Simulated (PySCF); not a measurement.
# C6N6Ta ([Ta(CN)6]3-): the cost of one run

Computed with PySCF 2.14.0 and routines of our own; the level stands in each step. Atoms count from 0.

## Step 1: The starting structure

13 atoms, charge -3, states of the metal's open shell are computed; geometry from: model geometry, bond lengths from ionic radii.

## Step 2: Ligand-field states: state-averaged CASSCF in water

The job: settings as JSON, then the geometry in Å.

```
{"job": {"kind": "lf", "basis": {"metal": "x2c-TZVPall", "ligand": "x2c-SVPall"}, "nevpt": true, "solvent": "water"}, "charge": -3, "metal": "Ta", "open_shell": "d2"}
Ta     0.000000     0.000000     0.000000
C      0.000000     0.000000     2.120000
N      0.000000     0.000000     3.285000
C      0.000000     0.000000    -2.120000
N      0.000000     0.000000    -3.285000
C      2.120000     0.000000     0.000000
N      3.285000     0.000000     0.000000
C     -2.120000     0.000000     0.000000
N     -3.285000     0.000000     0.000000
C      0.000000     2.120000     0.000000
N      0.000000     3.285000     0.000000
C     -0.000000    -2.120000     0.000000
N     -0.000000    -3.285000     0.000000
```

With the program's defaults for keys left out, this is: state-averaged CASSCF of the metal d shell, SC-NEVPT2 on the averaged canonical orbitals, state-interaction spin-orbit coupling.

Launch:

```bash
OMP_NUM_THREADS=1 python lf_run.py task.json out
```

The driver reads the jobs from task.json and runs them one after another.

Q: Estimate the wall time and peak memory of this first job on 1 thread of Arm Neoverse V1, shared host.

About 2.8 min, with a peak of 0.84 GiB.
